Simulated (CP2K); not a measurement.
**GFN2-xTB run of CH2BFO2 (SMILES FB1OCO1)**

Aim: the energy difference between two shapes of CH2BFO2 at GFN2-xTB, from 2 runs. 

The calculation is run with CP2K 2026.2.

1 further run of the same task is left out (set aside as unsound or not needed).

## (1) The molecule

The species is CH2BFO2 (7 atoms), meant as a singlet with charge 0. SMILES: `FB1OCO1`. The shape is that of a GFN2-xTB optimisation.

Bond lengths: F1–B2 1.308 Å, B2–O3 1.376 Å, O3–C4 1.414 Å, B2–O5 1.376 Å, C4–O5 1.415 Å, C4–H6 1.091 Å, C4–H7 1.092 Å. Some angles: F1–B2–O3 131.2°, F1–B2–O5 131.2°, O3–B2–O5 97.6°, B2–O3–C4 84.2°, O3–C4–O5 94.1°, B2–O5–C4 84.2°, O3–C4–H6 112.4°, O3–C4–H7 112.4°, O5–C4–H6 112.4°, O5–C4–H7 112.4°.

## (2) Energy and gradient at GFN2-xTB

File job.inp:

```
&GLOBAL
  PROJECT_NAME job
  RUN_TYPE ENERGY_FORCE
  PRINT_LEVEL MEDIUM
&END GLOBAL
&FORCE_EVAL
  METHOD Quickstep
  &DFT
    CHARGE 0
    MULTIPLICITY 1
    &QS
      METHOD XTB
      EPS_DEFAULT 1.0E-10
      &XTB
        GFN_TYPE TBLITE
        &TBLITE
          METHOD GFN2
        &END TBLITE
        CHECK_ATOMIC_CHARGES F
      &END XTB
    &END QS
    ! cluster boundary conditions
    &POISSON
      PERIODIC NONE
      POISSON_SOLVER ANALYTIC
    &END POISSON
    ! SCF settings
    &SCF
      SCF_GUESS ATOMIC
      EPS_SCF 1.0E-06
      MAX_SCF 150
      ADDED_MOS 8
      &DIAGONALIZATION
        ALGORITHM STANDARD
      &END DIAGONALIZATION
      &MIXING
        METHOD DIRECT_P_MIXING
        ALPHA 0.4
      &END MIXING
      &SMEAR ON
        METHOD FERMI_DIRAC
        ELECTRONIC_TEMPERATURE [K] 300
      &END SMEAR
    &END SCF
    ! extra output
    &PRINT
      &MOMENTS
        PERIODIC F
        REFERENCE COM
        MAX_MOMENT 1
      &END MOMENTS
      &MO ON
        ENERGIES T
        OCCUPATION_NUMBERS T
        NDIGITS 6
        &EACH
          QS_SCF 0
        &END EACH
        ADD_LAST NUMERIC
      &END MO
      &HIRSHFELD OFF
      &END HIRSHFELD
    &END PRINT
  &END DFT
  &SUBSYS
    ! box in angstrom
    &CELL
      ABC [angstrom] 10.9 11.3 9.5
      PERIODIC NONE
    &END CELL
    &COORD
      SCALED T
      F    0.36683624   0.35414381   0.52883684
      B    0.44536101   0.44085354   0.51511053
      O    0.44342798   0.54014912   0.43131684
      C    0.55762706   0.56496504   0.49552842
      O    0.55613349   0.46183761   0.57990526
      H    0.55523899   0.64585619   0.55825368
      H    0.63316376   0.56498540   0.42009474
    &END COORD
  &END SUBSYS
  &PRINT
    &FORCES ON
    &END FORCES
  &END PRINT
&END FORCE_EVAL
```

Command:

```
$ OMP_NUM_THREADS=1 cp2k.psmp -i job.inp -o job.out
```

What it wrote:

```text
CP2K| version string:                                       CP2K version 2026.2
[...]
 GLOBAL| Method name                                                        CP2K
[...]
 GLOBAL| Run type                                                   ENERGY_FORCE
[...]
                             - Atoms:                                          7
[...]
                             - Spherical basis functions:                     22
[...]
 Number of electrons:                                                         28
[...]
  *** SCF run converged in    14 steps ***
[...]
  Fermi energy:                                                -0.22953810701267
[...]
 TB_DIPOLE| Moment [Debye]          1.30374888       1.49402214      -0.19822044
 TB_DIPOLE| Derivative [a.u.]       0.00000000       0.00000000       0.00000000
[...]
 ENERGY| Total FORCE_EVAL ( QS ) energy [hartree]            -17.351681345303675
 FORCES| Atomic forces [hartree/bohr]
 FORCES|   Atom     x               y               z               |f|
 FORCES|      1  4.00551896E-06 -2.15654552E-05 -1.28002652E-06   2.19716068E-05
 FORCES|      2 -3.49232173E-05 -5.72071529E-06 -7.24918864E-06   3.61235162E-05
 FORCES|      3 -9.21690694E-06 -1.85248772E-05  9.73109187E-06   2.28651831E-05
 FORCES|      4  2.25850231E-05 -5.78532985E-05  5.06524693E-05   8.01421241E-05
 FORCES|      5 -4.72627798E-07  6.61268104E-05 -7.14273455E-05   9.73388110E-05
 FORCES|      6  1.21958364E-05  6.00636916E-05  1.60019598E-05   6.33438884E-05
 FORCES|      7  5.82637354E-06 -2.25261560E-05  3.57103968E-06   2.35398950E-05
 FORCES| Sum    -1.04505231E-16  7.66463173E-17  7.92534847E-17
 FORCES| Total atomic force                                       1.51911540E-16
[...]
```

Run time: 1.2 s. Hardware: 1 thread of Intel Xeon Platinum 8375C at 2.90GHz (Ice Lake), shared host; peak memory 0.19 GiB.

## (3) The distorted shape, same level

Changes to job.inp since step 2:

```diff
@@ -1,6 +1 @@
-&GLOBAL
-  PROJECT_NAME job
-  RUN_TYPE ENERGY_FORCE
-  PRINT_LEVEL MEDIUM
-&END GLOBAL
 &FORCE_EVAL
@@ -21,3 +16,2 @@
     &END QS
-    ! cluster boundary conditions
     &POISSON
@@ -26,3 +20,3 @@
     &END POISSON
-    ! SCF settings
+    # SCF settings
     &SCF
@@ -44,3 +38,2 @@
     &END SCF
-    ! extra output
     &PRINT
@@ -64,4 +57,5 @@
   &END DFT
+  # atoms, cell and kinds
   &SUBSYS
-    ! box in angstrom
+    # box in angstrom
     &CELL
@@ -73,3 +67,3 @@
       F    0.36683624   0.35414381   0.52883684
-      B    0.44536101   0.44085354   0.51511053
+      B    0.42290514   0.41602832   0.51902737
       O    0.44342798   0.54014912   0.43131684
@@ -81,2 +75,3 @@
   &END SUBSYS
+  # extra output
   &PRINT
@@ -86 +81,7 @@
 &END FORCE_EVAL
+
+&GLOBAL
+  PROJECT_NAME job
+  RUN_TYPE ENERGY_FORCE
+  PRINT_LEVEL MEDIUM
+&END GLOBAL
```

Command:

```
$ OMP_NUM_THREADS=1 cp2k.psmp -i job.inp -o job.out
```

What it wrote:

```text
CP2K| version string:                                       CP2K version 2026.2
[...]
 GLOBAL| Method name                                                        CP2K
[...]
 GLOBAL| Run type                                                   ENERGY_FORCE
[...]
                             - Atoms:                                          7
[...]
                             - Spherical basis functions:                     22
[...]
 Number of electrons:                                                         28
[...]
  *** SCF run converged in    16 steps ***
[...]
  Fermi energy:                                                -0.19184294659112
[...]
 TB_DIPOLE| Moment [Debye]         -1.38394473      -1.58495709       0.21092585
 TB_DIPOLE| Derivative [a.u.]       0.00000000       0.00000000       0.00000000
[...]
 ENERGY| Total FORCE_EVAL ( QS ) energy [hartree]            -16.964305960532478
 FORCES| Atomic forces [hartree/bohr]
 FORCES|   Atom     x               y               z               |f|
 FORCES|      1 -1.06390892E+00 -1.21740136E+00  1.62224758E-01   1.62489542E+00
 FORCES|      2  1.14531332E+00  1.31068484E+00 -1.74600527E-01   1.74932063E+00
 FORCES|      3 -2.47407377E-02 -3.31578729E-02  7.10755790E-03   4.19769701E-02
 FORCES|      4 -2.65243761E-02 -3.04718602E-02  4.08632996E-03   4.06051090E-02
 FORCES|      5 -2.98871914E-02 -2.93826051E-02  1.11911412E-03   4.19265323E-02
 FORCES|      6 -5.75606135E-04  3.96729219E-04  7.39859233E-04   1.01789399E-03
 FORCES|      7  3.23516572E-04 -6.67866041E-04 -6.77092331E-04   1.00457058E-03
 FORCES| Sum     6.17995238E-18 -2.02528966E-16  1.11998084E-16
 FORCES| Total atomic force                                       2.31516187E-16
[...]
```

It took 1.2 s on 1 thread of Intel Xeon Platinum 8375C at 2.90GHz (Ice Lake), shared host; peak memory 0.19 GiB.

## (4) What came out

At GFN2-xTB:

| quantity | value |
| --- | --- |
| first shape: total energy | -17.35168 Eh |
| first shape: dipole moment (from atomic charges alone) | 1.99 D |
| first shape: HOMO energy | -13.07 eV |
| first shape: LUMO energy | -5.35 eV |
| first shape: HOMO–LUMO gap | 7.72 eV |
| first shape: largest force on an atom | 0.005 eV/Å |
| distorted shape: total energy | -16.96431 Eh |
| distorted shape: dipole moment (from atomic charges alone) | 2.11 D |
| distorted shape: HOMO energy | -11.41 eV |
| distorted shape: LUMO energy | -4.32 eV |
| distorted shape: HOMO–LUMO gap | 7.08 eV |
| distorted shape: largest force on an atom | 89.954 eV/Å |
| energy change with the atoms displaced | 10.541 eV |

What this shows: With the atoms displaced the energy rises by 10.54 eV (1017 kJ/mol). The dipole (first shape) comes from point charges on the atoms alone, without atomic dipoles, so it is partial. The dipole (distorted shape) comes from point charges on the atoms alone, without atomic dipoles, so it is partial.
